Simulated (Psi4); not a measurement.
# BLYP/def2-SVP (core potential) run of SnNH2F (SMILES [NH2][Sn][F])

Aim: the vertical singlet–triplet gap of SnNH2F at BLYP/def2-SVP (core potential), from 2 runs. 

Program for the calculation: Psi4 1.11.

4 further runs of the same task are left out: 4 that didn't finish.

### Step 1. Starting point

The species is SnNH2F (5 atoms), meant as a singlet with charge 0. As SMILES, `[NH2][Sn][F]`. The shape is that of a PBE0-D4/def2-TZVP optimisation. This is one conformer, not always the lowest.

Bond lengths: N1–Sn2 2.003 Å, Sn2–F3 1.951 Å, N1–H4 1.008 Å, N1–H5 1.010 Å. Angles: N1–Sn2–F3 92.0°, Sn2–N1–H4 126.2°, Sn2–N1–H5 121.8°, H4–N1–H5 112.0°.

### Step 2. The energy at BLYP/def2-SVP (core potential)

The input, fh2nsn.json:

```json
{
 "schema_name": "qcschema_input",
 "schema_version": 1,
 "molecule": {
  "schema_name": "qcschema_molecule",
  "schema_version": 2,
  "symbols": ["N", "Sn", "F", "H", "H"],
  "geometry": [-0.57239804, 0.93635929, -0.74322928, 0.64042818, -0.10147829, 2.68945822, 1.82717619, -3.35596462, 1.42542042, -1.41124747, 2.58760198, -1.18882671, -0.38966153, -0.20579117, -2.26124628],
  "molecular_charge": 0,
  "molecular_multiplicity": 1,
  "fix_symmetry": "c1"
 },
 "driver": "energy",
 "model": {
  "method": "blyp",
  "basis": "def2-SVP"
 },
 "keywords": {
  "reference": "rks",
  "puream": true,
  "e_convergence": 1e-09,
  "d_convergence": 1e-08,
  "scf_type": "pk",
  "dft_radial_points": 99,
  "dft_spherical_points": 590
 }
}
```

On the command line:

```sh
psi4 --qcschema fh2nsn.json -n 1 --memory 1600MB
```

stdout, cut to the lines that bear on the results:

```text
[...]
    !!!  WARNING: ECP capability is in beta. Please check occupations closely.  !!!
[...]
  Running in c1 symmetry.
[...]
  Nuclear repulsion =  125.308125082979871
[...]
  Multiplicity = 1
[...]
  Nalpha       = 20
  Nbeta        = 20
[...]
    Number of basis functions: 64
[...]
   @RKS iter   1:  -369.41783713718831   -1.08672e+00   1.72607e-02 ADIIS/DIIS
[...]
   @RKS iter  13:  -369.94945631768098   -1.70530e-12   1.55512e-09 DIIS
[...]
    Orbital Energies [Eh]
    ---------------------
    Doubly Occupied:
       1A    -24.209185     2A    -14.001727     3A     -4.884673
       4A     -3.267810     5A     -3.263611     6A     -3.259231
       7A     -0.979491     8A     -0.929949     9A     -0.926946
      10A     -0.923222    11A     -0.920247    12A     -0.896328
      13A     -0.731152    14A     -0.429995    15A     -0.423869
      16A     -0.315578    17A     -0.283712    18A     -0.276086
      19A     -0.226526    20A     -0.214704
[...]
  @RKS Final Energy:  -369.94945631768098
   => Energetics <=
    Nuclear Repulsion Energy =            125.3081250829798705
    One-Electron Energy =                -842.1212546309502613
    Two-Electron Energy =                 383.0211422513274329
    DFT Exchange-Correlation Energy =     -36.1574690210379970
    Empirical Dispersion Energy =           0.0000000000000000
    VV10 Nonlocal Energy =                  0.0000000000000000
    Total Energy =                       -369.9494563176809834
[...]
 Multipole Moments:
 ------------------------------------------------------------------------------------
     Multipole            Electronic (a.u.)      Nuclear  (a.u.)        Total (a.u.)
 ------------------------------------------------------------------------------------
 L = 1.  Multiply by 2.5417464519 to convert [e a0] to [Debye]
 Dipole X            :          1.0792565           -1.5252481           -0.4459916
 Dipole Y            :          8.8501115           -7.9012869            0.9488247
 Dipole Z            :         23.2341653          -23.3249492           -0.0907839
 Magnitude           :                                                    1.0523395
[...]
```

The result, in JSON:

```text
{
 "driver": "energy",
 "model": {
  "method": "blyp",
  "basis": "def2-SVP"
 },
 "success": true,
 "return_result": -369.949456317681,
 "properties": {
  "calcinfo_nbasis": 64,
  "calcinfo_nmo": 64,
  "calcinfo_nalpha": 20,
  "calcinfo_nbeta": 20,
  "calcinfo_natom": 5,
  "nuclear_repulsion_energy": 125.30812508297987,
  "return_energy": -369.949456317681,
  "scf_one_electron_energy": -842.1212546309503,
  "scf_two_electron_energy": 383.02114225132743,
  "scf_xc_energy": -36.157469021038,
  "scf_dipole_moment": [-0.44599155853159744, 0.9488246690628452, -0.09078385588143334],
  "scf_total_energy": -369.949456317681,
  "scf_iterations": 13
 }
}
```

It took 17 s on 1 thread of Intel Xeon Platinum 8259CL at 2.50GHz (Skylake/Cascade Lake), shared host; peak memory 0.67 GiB.

### Step 3. The triplet: energy and forces at UBLYP/def2-SVP (core potential)

The input, calc.py:

```python
import psi4

psi4.set_memory('1600 MB')
psi4.set_num_threads(1)
psi4.set_output_file('output.dat', False)

geom = psi4.geometry("""
0 3
N     -0.302900     0.495500    -0.393300
Sn     0.338900    -0.053700     1.423200
F      0.966900    -1.775900     0.754300
H     -0.746800     1.369300    -0.629100
H     -0.206200    -0.108900    -1.196600
units angstrom
symmetry c1
no_reorient
no_com
""")

psi4.set_options({
    'basis': 'def2-SVP',
    'reference': 'uks',
    'puream': True,
    'e_convergence': 1e-09,
    'd_convergence': 1e-08,
    'scf_type': 'pk',
    'dft_radial_points': 99,
    'dft_spherical_points': 590,
    'maxiter': 200,
})

e_tot, wfn = psi4.gradient("blyp", return_wfn=True)
psi4.oeprop(wfn, "MULLIKEN_CHARGES", "MAYER_INDICES", "DIPOLE")
print('gradient / Eh bohr^-1')
print(e_tot.np.round(6))
print(f'energy = {wfn.energy():.10f} Eh')
```

On the command line:

```sh
python calc.py
```

output.dat, cut to the lines that bear on the results:

```text
[...]
    !!!  WARNING: ECP capability is in beta. Please check occupations closely.  !!!
[...]
  Running in c1 symmetry.
[...]
  Nuclear repulsion =  125.308124882580259
[...]
  Multiplicity = 3
[...]
  Nalpha       = 21
  Nbeta        = 19
[...]
    Number of basis functions: 64
[...]
   @UKS iter   1:  -369.33333672833709   -9.94300e-01   1.62217e-02 ADIIS/DIIS
[...]
   @UKS iter  54:  -369.81598993369414   -2.89901e-12   3.63593e-09 DIIS
[...]
   @S^2 Observed:                2.002391367E+00
[...]
  @UKS Final Energy:  -369.81598993369414
   => Energetics <=
    Nuclear Repulsion Energy =            125.3081248825802589
    One-Electron Energy =                -841.4134273733657210
    Two-Electron Energy =                 382.4167169975371507
    DFT Exchange-Correlation Energy =     -36.1274044404458152
    Empirical Dispersion Energy =           0.0000000000000000
    VV10 Nonlocal Energy =                  0.0000000000000000
    Total Energy =                       -369.8159899336941407
[...]
  -Total Gradient:
     Atom            X                  Y                   Z
    ------   -----------------  -----------------  -----------------
       1        0.036794433811    -0.007579771251     0.033159702055
       2       -0.017614209682    -0.006096937439    -0.053671006964
       3       -0.006340742664     0.023008968761     0.004900940930
       4        0.000907109976    -0.016083306557     0.003474638737
       5       -0.013781524989     0.006738695723     0.011965313276
[...]
 Multipole Moments:
 ------------------------------------------------------------------------------------
     Multipole            Electronic (a.u.)      Nuclear  (a.u.)        Total (a.u.)
 ------------------------------------------------------------------------------------
 L = 1.  Multiply by 2.5417464519 to convert [e a0] to [Debye]
 Dipole X            :        -25.4226384           24.7263105           -0.6963279
 Dipole Y            :         24.5032428          -23.4998782            1.0033646
 Dipole Z            :        -63.8670218           63.3441866           -0.5228351
 Magnitude           :                                                    1.3285216
[...]
```

Standard output:

```text
gradient / Eh bohr^-1
[[ 0.036794 -0.00758   0.03316 ]
 [-0.017614 -0.006097 -0.053671]
 [-0.006341  0.023009  0.004901]
 [ 0.000907 -0.016083  0.003475]
 [-0.013782  0.006739  0.011965]]
energy = -369.8159899337 Eh
```

Run time: 96 s. Hardware: 1 thread of Intel Xeon Platinum 8259CL at 2.50GHz (Skylake/Cascade Lake), shared host; peak memory 0.68 GiB.

### Step 4. What came out

Level: BLYP/def2-SVP (core potential).

| quantity | value |
| --- | --- |
| singlet: total energy | -369.94946 Eh |
| singlet: dipole moment | 2.67 D |
| singlet: HOMO energy | -5.84 eV |
| singlet: LUMO energy | -2.18 eV |
| singlet: HOMO–LUMO gap | 3.66 eV |
| triplet: total energy | -369.81599 Eh |
| triplet: dipole moment | 3.38 D |
| triplet: HOMO energy (highest over α and β) | -2.63 eV |
| triplet: ⟨S²⟩ | 2.002 |
| triplet: largest force on an atom | 2.922 eV/Å |
| vertical energy of the triplet above the singlet | 3.632 eV |

In words: At this shape the triplet lies 3.63 eV (84 kcal/mol) above the singlet. Mulliken charges (triplet) run from -0.36 on F3 to +0.34 on Sn2; they depend strongly on the basis.
